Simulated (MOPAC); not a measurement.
**C2H6NOSb (SMILES C=NC[O][SbH2]): levels of theory compared**

Wanted: a comparison of 5 runs (AM1, PM3, PM6, PM6-D3H4, PM7) of C2H6NOSb. 

The calculation is run with MOPAC 23.2.5.

6 further runs of the same task are left out: 1 that didn't finish, 5 set aside as unsound or not needed.

## (1) Starting point

The species is C2H6NOSb (11 atoms), meant as a singlet with charge 0. SMILES: `C=NC[O][SbH2]`. Geometry: a rough force-field guess. This is one conformer, not always the lowest.

Bond lengths: C1–N2 1.219 Å, N2–C3 1.431 Å, C3–O4 1.393 Å, O4–Sb5 2.039 Å, C1–H6 1.137 Å, C1–H7 1.092 Å, C3–H8 1.056 Å, C3–H9 1.144 Å, Sb5–H10 1.747 Å, Sb5–H11 1.797 Å. Some angles: C1–N2–C3 120.8°, N2–C3–O4 109.8°, C3–O4–Sb5 107.4°, N2–C1–H6 122.2°, N2–C1–H7 123.8°, N2–C3–H8 111.2°, N2–C3–H9 108.2°, O4–C3–H8 115.6°, O4–C3–H9 102.8°, O4–Sb5–H10 94.5°.

## (2) Energy and forces at AM1 (run 1)

The input, calc.mop:

```
AM1 DISP GRADIENTS BONDS 1SCF AUX(PRECISION=6) THREADS=1
gradient of C2H6NOSb

C -0.398600 1 1.262000 1 -1.735200 1
N 0.639400 1 0.717200 1 -1.400300 1
C 0.640700 1 -0.307900 1 -0.401200 1
O 0.400500 1 0.252100 1 0.851100 1
Sb 0.384200 1 -1.270400 1 2.207800 1
H -0.423300 1 2.091000 1 -2.513200 1
H -1.370200 1 1.048600 1 -1.283600 1
H 0.005600 1 -1.106600 1 -0.673000 1
H 1.708100 1 -0.705700 1 -0.299700 1
H -1.217300 1 -1.819700 1 1.776600 1
H -0.303700 1 -0.217700 1 3.491400 1
```

Started as:

```console
$ mopac calc.mop
```

calc.out:

```text
MOPAC v23.2.5
AM1 CALCULATION RESULTS
[...]
           Empirical Formula: C2 H6 N O Sb  =    11 atoms
      MOLECULAR POINT GROUP   :   C1
[...]
     SCF FIELD WAS ACHIEVED
[...]
                              SUM =         28.41198 KCAL/MOL = FINAL HEAT OF FORMATION
          TOTAL ENERGY            =       -986.35288 EV
          ELECTRONIC ENERGY       =      -3172.87455 EV
          CORE-CORE REPULSION     =       2186.52167 EV
          COSMO AREA              =        142.27 SQUARE ANGSTROMS
          COSMO VOLUME            =        134.26 CUBIC ANGSTROMS
          GRADIENT NORM           =        254.88183          =       76.84976 PER ATOM
          IONIZATION POTENTIAL    =          9.752826 EV
          HOMO LUMO ENERGIES (EV) =         -9.753  0.528
          NO. OF FILLED LEVELS    =         15
          MOLECULAR WEIGHT        =        181.8255         POINT GROUP:  C1
[...]
 DIPOLE           X         Y         Z       TOTAL
 POINT-CHG.     2.109    -3.860     1.326     4.594
 HYBRID        -3.215     1.430    -0.062     3.520
 SUM           -1.107    -2.429     1.264     2.954
[...]
 * JOB ENDED NORMALLY *
[...]
```

Run time: 0.04 s. Hardware: 1 thread of Arm Neoverse N1, shared host.

## (3) Energy and forces at PM3 (run 2)

The input, job.mop:

```
DISP BONDS GRADIENTS 1SCF PM3 AUX(PRECISION=6) T=10M THREADS=1
C2H6NOSb gradient

C     -0.398600 +1     1.262000 +1    -1.735200 +1
N      0.639400 +1     0.717200 +1    -1.400300 +1
C      0.640700 +1    -0.307900 +1    -0.401200 +1
O      0.400500 +1     0.252100 +1     0.851100 +1
Sb     0.384200 +1    -1.270400 +1     2.207800 +1
H     -0.423300 +1     2.091000 +1    -2.513200 +1
H     -1.370200 +1     1.048600 +1    -1.283600 +1
H      0.005600 +1    -1.106600 +1    -0.673000 +1
H      1.708100 +1    -0.705700 +1    -0.299700 +1
H     -1.217300 +1    -1.819700 +1     1.776600 +1
H     -0.303700 +1    -0.217700 +1     3.491400 +1
```

Started as:

```console
$ mopac job.mop
```

job.out:

```text
MOPAC v23.2.5
PM3 CALCULATION RESULTS
[...]
           Empirical Formula: C2 H6 N O Sb  =    11 atoms
      MOLECULAR POINT GROUP   :   C1
[...]
     SCF FIELD WAS ACHIEVED
[...]
                              SUM =         36.14867 KCAL/MOL = FINAL HEAT OF FORMATION
          TOTAL ENERGY            =       -933.82708 EV
          ELECTRONIC ENERGY       =      -3087.54828 EV
          CORE-CORE REPULSION     =       2153.72120 EV
          COSMO AREA              =        142.27 SQUARE ANGSTROMS
          COSMO VOLUME            =        134.26 CUBIC ANGSTROMS
          GRADIENT NORM           =        240.14122          =       72.40530 PER ATOM
          IONIZATION POTENTIAL    =          9.464496 EV
          HOMO LUMO ENERGIES (EV) =         -9.464 -0.325
          NO. OF FILLED LEVELS    =         15
          MOLECULAR WEIGHT        =        181.8255         POINT GROUP:  C1
[...]
 DIPOLE           X         Y         Z       TOTAL
 POINT-CHG.     1.185    -3.039     1.267     3.500
 HYBRID        -2.635     0.430     0.393     2.699
 SUM           -1.450    -2.609     1.660     3.415
[...]
 * JOB ENDED NORMALLY *
[...]
```

Wall time 0.04 s (1 thread of Arm Neoverse N1, shared host).

## (4) Energy and forces at PM6 (run 3)

The input, calc.mop:

```
PM6 1SCF BONDS GRADIENTS DISP AUX(PRECISION=6) THREADS=1
C2H6NOSb, PM6

C     -0.398600 1     1.262000 1    -1.735200 1
N      0.639400 1     0.717200 1    -1.400300 1
C      0.640700 1    -0.307900 1    -0.401200 1
O      0.400500 1     0.252100 1     0.851100 1
Sb     0.384200 1    -1.270400 1     2.207800 1
H     -0.423300 1     2.091000 1    -2.513200 1
H     -1.370200 1     1.048600 1    -1.283600 1
H      0.005600 1    -1.106600 1    -0.673000 1
H      1.708100 1    -0.705700 1    -0.299700 1
H     -1.217300 1    -1.819700 1     1.776600 1
H     -0.303700 1    -0.217700 1     3.491400 1
```

Started as:

```console
$ mopac calc.mop
```

calc.out:

```text
MOPAC v23.2.5
PM6 CALCULATION RESULTS
[...]
           Empirical Formula: C2 H6 N O Sb  =    11 atoms
      MOLECULAR POINT GROUP   :   C1
[...]
     SCF FIELD WAS ACHIEVED
[...]
                              SUM =         45.53902 KCAL/MOL = FINAL HEAT OF FORMATION
          TOTAL ENERGY            =       -920.10813 EV
          ELECTRONIC ENERGY       =      -3098.28603 EV
          CORE-CORE REPULSION     =       2178.17790 EV
          COSMO AREA              =        142.27 SQUARE ANGSTROMS
          COSMO VOLUME            =        134.26 CUBIC ANGSTROMS
          GRADIENT NORM           =        232.91706          =       70.22713 PER ATOM
          IONIZATION POTENTIAL    =          9.366142 EV
          HOMO LUMO ENERGIES (EV) =         -9.366  0.867
          NO. OF FILLED LEVELS    =         15
          MOLECULAR WEIGHT        =        181.8255         POINT GROUP:  C1
[...]
 DIPOLE           X         Y         Z       TOTAL
 POINT-CHG.     0.663    -4.961     1.598     5.254
 HYBRID        -3.151     2.068    -0.139     3.772
 SUM           -2.488    -2.893     1.459     4.085
[...]
 * JOB ENDED NORMALLY *
[...]
```

Wall time 0.04 s (1 thread of Arm Neoverse N1, shared host).

Run 4 isn't shown in full; the table further down has it.

## (5) Energy and gradient at PM7 (run 5)

The input, job.mop:

```
PM7 1SCF DISP GRADIENTS BONDS AUX(PRECISION=9) THREADS=1
C2H6NOSb, PM7

C -0.398600 1 1.262000 1 -1.735200 1
N 0.639400 1 0.717200 1 -1.400300 1
C 0.640700 1 -0.307900 1 -0.401200 1
O 0.400500 1 0.252100 1 0.851100 1
Sb 0.384200 1 -1.270400 1 2.207800 1
H -0.423300 1 2.091000 1 -2.513200 1
H -1.370200 1 1.048600 1 -1.283600 1
H 0.005600 1 -1.106600 1 -0.673000 1
H 1.708100 1 -0.705700 1 -0.299700 1
H -1.217300 1 -1.819700 1 1.776600 1
H -0.303700 1 -0.217700 1 3.491400 1
```

Started as:

```console
$ mopac job.mop
```

job.out:

```text
MOPAC v23.2.5
PM7 CALCULATION RESULTS
[...]
           Empirical Formula: C2 H6 N O Sb  =    11 atoms
      MOLECULAR POINT GROUP   :   C1
[...]
     SCF FIELD WAS ACHIEVED
[...]
                              SUM =         44.92026 KCAL/MOL = FINAL HEAT OF FORMATION
          TOTAL ENERGY            =       -927.66608 EV
          ELECTRONIC ENERGY       =      -3117.60478 EV
          CORE-CORE REPULSION     =       2189.93869 EV
          COSMO AREA              =        142.27 SQUARE ANGSTROMS
          COSMO VOLUME            =        134.26 CUBIC ANGSTROMS
          GRADIENT NORM           =        207.21181          =       62.47671 PER ATOM
          IONIZATION POTENTIAL    =          9.627521 EV
          HOMO LUMO ENERGIES (EV) =         -9.628 -0.326
          NO. OF FILLED LEVELS    =         15
          MOLECULAR WEIGHT        =        181.8255         POINT GROUP:  C1
[...]
 DIPOLE           X         Y         Z       TOTAL
 POINT-CHG.    -0.633    -3.399     0.434     3.484
 HYBRID        -0.794     0.382     0.383     0.960
 SUM           -1.427    -3.017     0.817     3.436
[...]
 * JOB ENDED NORMALLY *
[...]
```

It took 0.04 s on 1 thread of Arm Neoverse N1, shared host.

## (6) The series

```
run     level  heat of formation (kcal/mol)  dipole moment (D)  HOMO energy (eV)  LUMO energy (eV)  wall time
  1       AM1                         28.41               2.95             -9.75              0.53     0.04 s
  2       PM3                         36.15               3.42             -9.46             -0.33     0.04 s
  3       PM6                         45.54               4.08             -9.37              0.87     0.04 s
  4  PM6-D3H4                         47.81               4.08             -9.37              0.87     0.04 s
  5       PM7                         44.92               3.44             -9.63             -0.33     0.04 s
```

## (7) Summary of results

| quantity | value |
| --- | --- |
| run 5: total energy | -34.09110 Eh |
| run 5: dipole moment | 3.44 D |
| run 5: HOMO energy | -9.63 eV |
| run 5: LUMO energy | -0.33 eV |
| run 5: HOMO–LUMO gap | 9.30 eV |
| run 5: dispersion energy | -1.49 kJ/mol |
| run 5: heat of formation at this unrelaxed shape | 44.9 kcal/mol |
| run 5: largest force on an atom | 6.074 eV/Å |

In words: The dipole moment (its size) runs from 2.95 D (AM1) to 4.08 D (PM6). The HOMO–LUMO gap runs from 9.14 eV (PM3) to 10.28 eV (AM1). Force-field and semi-empirical energies have zeros of their own, so their totals don't compare. All runs together took 0.2 s, the longest 0.04 s.
